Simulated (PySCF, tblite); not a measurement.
# C₄H₁₆AlNOSi, a solvent cluster: infrared bands, interaction energy, NMR shifts and electronic excitations, part 3 of 3

tblite 0.8.0 and PySCF 2.14.0. Atoms count from 0, parts from 1. The steps go on from the part before.

## (7) Shielding tensors: B97-D/STO-3G

Job settings and geometry (Å):

```
{"job": {"kind": "nmr", "xc": "B97-D", "basis": "STO-3G", "pop": true}, "charge": 0, "multiplicity": 1, "parts": [{"atoms": "0-20", "charge": 0, "multiplicity": 1}, {"atoms": "21-23", "charge": 0, "multiplicity": 1}]}
C      0.884223     1.918423    -0.888837
C      0.594677     1.602463     0.585645
C     -0.512236     2.532198     1.104396
Al    -0.079526    -0.270767     1.004466
N      0.128618    -1.644356    -0.229879
C     -0.834161    -1.302992    -1.267553
Si     1.047180    -3.059160    -0.534662
H      1.216704     2.951253    -1.017194
H      1.659229     1.258192    -1.276697
H     -0.010887     1.776948    -1.493596
H      1.511703     1.874214     1.139653
H     -1.444583     2.344559     0.570094
H     -0.698901     2.343336     2.162405
H     -0.254287     3.585744     0.981073
H     -1.464924    -0.357002     1.697666
H     -0.348988    -1.060400    -2.216836
H     -1.543011    -2.114955    -1.448013
H     -1.404944    -0.425460    -0.942262
H      1.914411    -2.947273    -1.713884
H      0.194690    -4.244883    -0.684594
H      1.891821    -3.222030     0.686709
O      1.071495    -1.021562     2.279302
H      1.333292    -1.830233     1.805518
H      1.492537    -0.958369     3.141636
```

With the program's defaults for keys left out, this is: GIAO B97-D/STO-3G NMR shielding, non-relativistic, gas phase.

What it wrote:

```text
coarse grid: 19664 points
cycle   1  E = -813.7642211856  dE =  3.010e-01  |g| = 8.129e-01  |ddm| = 5.617e+00
cycle   2  E = -813.4503453783  dE =  3.139e-01  |g| = 1.360e+00  |ddm| = 3.004e+00
cycle   3  E = -813.9711155646  dE = -5.208e-01  |g| = 1.817e-01  |ddm| = 2.070e+00
cycle   4  E = -813.9808771180  dE = -9.762e-03  |g| = 5.493e-02  |ddm| = 3.375e-01
cycle   5  E = -813.9817516509  dE = -8.745e-04  |g| = 1.377e-02  |ddm| = 9.003e-02
cycle   6  E = -813.9818173398  dE = -6.569e-05  |g| = 2.346e-03  |ddm| = 2.366e-02
cycle   7  E = -813.9818192493  dE = -1.909e-06  |g| = 4.776e-04  |ddm| = 4.279e-03
final grid: 176800 points
cycle   8  E = -813.9160628091  dE = -1.561e-05  |g| = 1.274e-02  |ddm| = 3.573e-02
cycle   9  E = -813.9160361179  dE =  2.669e-05  |g| = 1.553e-02  |ddm| = 4.125e-02
cycle  10  E = -813.9161128538  dE = -7.674e-05  |g| = 1.737e-03  |ddm| = 2.411e-02
cycle  11  E = -813.9161137604  dE = -9.066e-07  |g| = 2.486e-04  |ddm| = 2.695e-03
cycle  12  E = -813.9161137771  dE = -1.664e-08  |g| = 7.488e-05  |ddm| = 4.242e-04
cycle  13  E = -813.9161137789  dE = -1.788e-09  |g| = 1.295e-05  |ddm| = 1.206e-04
cycle  14  E = -813.9161137789  dE = -4.866e-11  |g| = 1.394e-06  |ddm| = 2.141e-05
converged SCF energy = -813.9161137789

GIAO shielding tensors (ppm)
atom      isotropic    diamagn.    paramagn.     s11        s22        s33       span
  0 C      207.733     247.082     -39.348    196.008    203.808    223.385     27.377
  1 C      211.760     246.356     -34.596    200.702    213.191    221.388     20.685
  2 C      205.791     244.384     -38.593    194.067    201.141    222.165     28.098
  3 Al     469.925     785.779    -315.854    429.249    454.509    526.017     96.768
  4 N      361.399     319.768      41.631    322.483    327.738    433.975    111.492
  5 C      194.995     249.702     -54.707    176.468    182.126    226.392     49.924
  6 Si     575.399     869.450    -294.051    512.397    554.488    659.313    146.916
  7 H       32.475      31.312       1.163     27.353     29.311     40.762     13.409
  8 H       32.416      34.143      -1.727     27.157     31.159     38.931     11.773
  9 H       32.649      34.777      -2.127     28.437     31.107     38.403      9.966
 10 H       33.206      32.575       0.632     29.398     29.810     40.411     11.013
 11 H       32.472      32.714      -0.242     27.990     30.756     38.669     10.679
 12 H       32.371      31.034       1.336     26.925     30.556     39.631     12.706
 13 H       32.415      29.823       2.592     27.312     29.220     40.713     13.401
 14 H       31.524      35.921      -4.397     28.205     29.556     36.811      8.606
 15 H       32.124      34.385      -2.261     27.865     29.525     38.983     11.118
 16 H       32.120      32.629      -0.509     26.696     29.168     40.496     13.801
 17 H       32.029      36.825      -4.796     25.356     32.740     37.991     12.635
 18 H       31.108      32.220      -1.112     27.024     28.350     37.950     10.926
 19 H       31.148      31.108       0.039     27.122     27.963     38.358     11.236
 20 H       32.014      32.855      -0.841     26.710     31.461     37.871     11.161
 21 O      380.103     382.724      -2.620    344.021    356.615    439.674     95.654
 22 H       30.620      31.820      -1.201     16.795     30.207     44.857     28.063
 23 H       30.985      29.610       1.375     21.518     26.620     44.817     23.299

== part 1 alone, relaxed ==
coarse grid: 17336 points
cycle   1  E = -738.4873694790  dE = -6.166e-02  |g| = 6.898e-01  |ddm| = 5.352e+00
cycle   2  E = -737.3488290579  dE =  1.139e+00  |g| = 1.893e+00  |ddm| = 3.503e+00
cycle   3  E = -738.6233130107  dE = -1.274e+00  |g| = 2.353e-01  |ddm| = 3.004e+00
cycle   4  E = -738.6425540951  dE = -1.924e-02  |g| = 7.778e-02  |ddm| = 4.900e-01
cycle   5  E = -738.6443646979  dE = -1.811e-03  |g| = 2.990e-02  |ddm| = 1.714e-01
cycle   6  E = -738.6446874651  dE = -3.228e-04  |g| = 4.416e-03  |ddm| = 5.343e-02
cycle   7  E = -738.6446940762  dE = -6.611e-06  |g| = 1.127e-03  |ddm| = 8.246e-03
final grid: 154848 points
cycle   8  E = -738.5783513057  dE = -6.466e-06  |g| = 1.319e-02  |ddm| = 3.577e-02
cycle   9  E = -738.5783032058  dE =  4.810e-05  |g| = 1.780e-02  |ddm| = 4.555e-02
cycle  10  E = -738.5784051377  dE = -1.019e-04  |g| = 2.431e-03  |ddm| = 2.814e-02
cycle  11  E = -738.5784069376  dE = -1.800e-06  |g| = 2.718e-04  |ddm| = 3.624e-03
cycle  12  E = -738.5784069575  dE = -1.993e-08  |g| = 1.162e-04  |ddm| = 5.641e-04
cycle  13  E = -738.5784069619  dE = -4.316e-09  |g| = 9.605e-06  |ddm| = 1.729e-04
cycle  14  E = -738.5784069619  dE = -3.524e-11  |g| = 1.397e-06  |ddm| = 2.037e-05
converged SCF energy = -738.5784069619

GIAO shielding tensors (ppm)
atom      isotropic    diamagn.    paramagn.     s11        s22        s33       span
  0 C      208.309     246.458     -38.149    198.469    203.006    223.454     24.985
  1 C      208.693     247.282     -38.589    198.454    207.211    220.412     21.958
  2 C      206.938     243.438     -36.500    196.716    201.363    222.734     26.018
  3 Al     368.946     786.519    -417.573    300.699    371.158    434.980    134.281
  4 N      340.227     317.056      23.171    298.830    333.820    388.031     89.201
  5 C      194.099     247.016     -52.917    174.396    181.088    226.812     52.417
  6 Si     568.646     869.039    -300.393    506.806    550.580    648.553    141.747
  7 H       32.270      30.817       1.454     27.248     29.267     40.297     13.049
  8 H       32.165      34.125      -1.960     26.709     30.903     38.882     12.173
  9 H       32.752      33.662      -0.911     29.461     29.876     38.917      9.456
 10 H       32.740      33.428      -0.688     28.238     30.109     39.873     11.635
 11 H       32.548      31.614       0.934     28.474     30.189     38.981     10.507
 12 H       31.989      30.806       1.182     26.613     29.998     39.356     12.744
 13 H       32.195      29.101       3.094     27.185     29.188     40.212     13.027
 14 H       30.270      35.232      -4.962     26.553     29.586     34.671      8.118
 15 H       31.803      32.340      -0.537     27.562     29.051     38.798     11.236
 16 H       31.912      31.163       0.749     27.272     28.952     39.510     12.238
 17 H       31.789      35.095      -3.306     25.585     31.335     38.448     12.864
 18 H       31.171      31.860      -0.689     27.248     28.723     37.542     10.294
 19 H       30.972      30.859       0.114     27.026     28.136     37.756     10.730
 20 H       31.516      33.164      -1.649     26.560     30.358     37.628     11.068

== part 2 alone, relaxed ==
coarse grid: 2328 points
cycle   1  E = -75.2114914093  dE =  1.285e-01  |g| = 4.725e-01  |ddm| = 1.672e+00
cycle   2  E = -75.2164594755  dE = -4.968e-03  |g| = 4.650e-01  |ddm| = 1.366e+00
cycle   3  E = -75.2900369810  dE = -7.358e-02  |g| = 8.219e-03  |ddm| = 7.222e-01
cycle   4  E = -75.2900619183  dE = -2.494e-05  |g| = 2.707e-05  |ddm| = 1.481e-02
cycle   5  E = -75.2900619187  dE = -3.787e-10  |g| = 2.515e-06  |ddm| = 6.612e-05
final grid: 21952 points
cycle   6  E = -75.2911789438  dE = -4.949e-07  |g| = 7.105e-04  |ddm| = 3.054e-03
cycle   7  E = -75.2911789509  dE = -7.107e-09  |g| = 6.810e-04  |ddm| = 1.847e-03
cycle   8  E = -75.2911791030  dE = -1.522e-07  |g| = 8.516e-06  |ddm| = 9.668e-04
cycle   9  E = -75.2911791031  dE = -2.807e-11  |g| = 1.905e-07  |ddm| = 1.609e-05
converged SCF energy = -75.2911791031

GIAO shielding tensors (ppm)
atom      isotropic    diamagn.    paramagn.     s11        s22        s33       span
  0 O      331.313     377.089     -45.776    327.498    332.962    333.479      5.980
  1 H       33.898      30.378       3.520     27.672     31.537     42.484     14.812
  2 H       33.898      30.378       3.519     27.672     31.537     42.484     14.812
```

Run time: 22 s. Hardware: 1 thread of Intel Xeon 6975P-C, shared host.

A minimal basis is unusable here, so the run is left out of the summary.

## (8) Excited states and response: PBE0/cc-pVDZ

Same as in step 7 but for these lines:

```diff
@@ -1,2 +1,2 @@
-{"job": {"kind": "nmr", "xc": "B97-D", "basis": "STO-3G", "pop": true}, "charge": 0, "multiplicity": 1, "parts": [{"atoms": "0-20", "charge": 0, "multiplicity": 1}, {"atoms": "21-23", "charge": 0, "multiplicity": 1}]}
+{"job": {"kind": "uv", "xc": "PBE0", "basis": "cc-pVDZ", "nstates": 1, "ntriplets": 4, "tda": false, "scf": {"max_cycle": 64}, "iso": false}, "charge": 0, "multiplicity": 2, "parts": [{"atoms": "0-20", "charge": 0, "multiplicity": 1}, {"atoms": "21-23", "charge": 0, "multiplicity": 1}]}
 C      0.884223     1.918423    -0.888837
```

With the program's defaults for keys left out, this is: PBE0/cc-pVDZ.

What it wrote:

```text
RuntimeError: Electron number 82 and spin 1 are not consistent
Note mol.spin = 2S = Nalpha - Nbeta, not 2S+1
```

It took 0.02 s on 1 thread of Intel Xeon 6975P-C, shared host.

Diagnosis: Charge and multiplicity don't fit the number of electrons: an even count needs an odd multiplicity, and the reverse. The remedy is to mend the charge or the multiplicity.

## (9) Side by side

Energies in kcal/mol, with wall time:

| run | counterpoise | BSSE | electrostatic | Pauli | orbital | dispersion | time |
| --- | --- | --- | --- | --- | --- | --- | --- |
| PBE0-D3(BJ)/def2-SVP | -24.49 | 7.01 | -56.84 | 59.21 | -31.90 | -1.97 | 64 s |
| wB97X-D3(BJ)/def2-SVP | -25.04 | 7.39 | -56.17 | 58.34 | -30.59 | -4.01 | 68 s |

## (10) Summary of results

This closing draws on all 3 parts.

| quantity | value |
| --- | --- |
| binding energy (GFN2-xTB) | -28.21 kcal/mol |
| strongest single infrared mode (GFN2-xTB) | 1958 cm⁻¹ |
| interaction energy, counterpoise (PBE0-D3(BJ)/def2-SVP) | -24.49 kcal/mol |
| superposition error | 7.01 kcal/mol |
| binding energy (with deformation) | -15.29 kcal/mol |
| ΔG of binding, 298 K, 1 atm (xTB thermal terms) | -3.7 kcal/mol |
| ¹³C shifts against TMS (PBE0/pcSseg-1) | 34.3, 26.1, 22.7, 15.6 ppm |
| ¹H shifts against TMS (PBE0/pcSseg-1) | 5.03, 4.90, 4.81, 4.54, 3.87, 3.83, 2.87, 2.77, 2.77, 1.46, 1.39, 1.30, 1.20, 0.99 ppm and more |
| ²⁷Al shifts against AlH4- (PBE0/pcSseg-1) | 48.8 ppm |
| ¹⁵N shifts against NH3 (PBE0/pcSseg-1) | 4.6 ppm |
| ²⁹Si shifts against TMS (PBE0/pcSseg-1) | -60.6 ppm |
| ¹⁷O shifts against H2O (PBE0/pcSseg-1) | 36.5 ppm |
| largest proton shift on binding | H22, +4.17 ppm |
| range of the interaction energy over the runs of this table | -25.04 to -24.49 kcal/mol |
| runs | 7, of which 1 failed and 1 ended on unsound input |

What this shows: On relaxing, metal atoms bound new neighbours (Al3–O21). At its xTB geometry the search ends with the contact Al3···O21 (bond, 1.87 Å); 4 starts can't prove it the lowest minimum. No mode is imaginary at GFN2-xTB; the softest lies at 9 cm⁻¹. The attractive terms split as electrostatic 63 %, orbital 35 %, dispersion 2 %, against 59.21 kcal/mol of Pauli repulsion. The terms sum to the uncorrected energy, so the orbital term holds the superposition error. The superposition error is 29 % of the corrected value, so this basis is small for the task. With harmonic xTB thermal terms the free energy of binding in the gas phase is about -3.7 kcal/mol; soft modes make that rough. The geometry is that of tight binding, not a minimum at this level, so the binding values are rough. At PBE0/pcSseg-1: Shielding is most anisotropic at Al3 (span 171 ppm, paramagnetic term -357 ppm). On binding (GIAO PBE0/pcSseg-1 NMR shielding, non-relativistic, gas phase), H22 moves most among the protons, 4.17 ppm downfield. The interaction energy runs from -25.04 (wB97X-D3(BJ)/def2-SVP) to -24.49 kcal/mol (PBE0-D3(BJ)/def2-SVP).
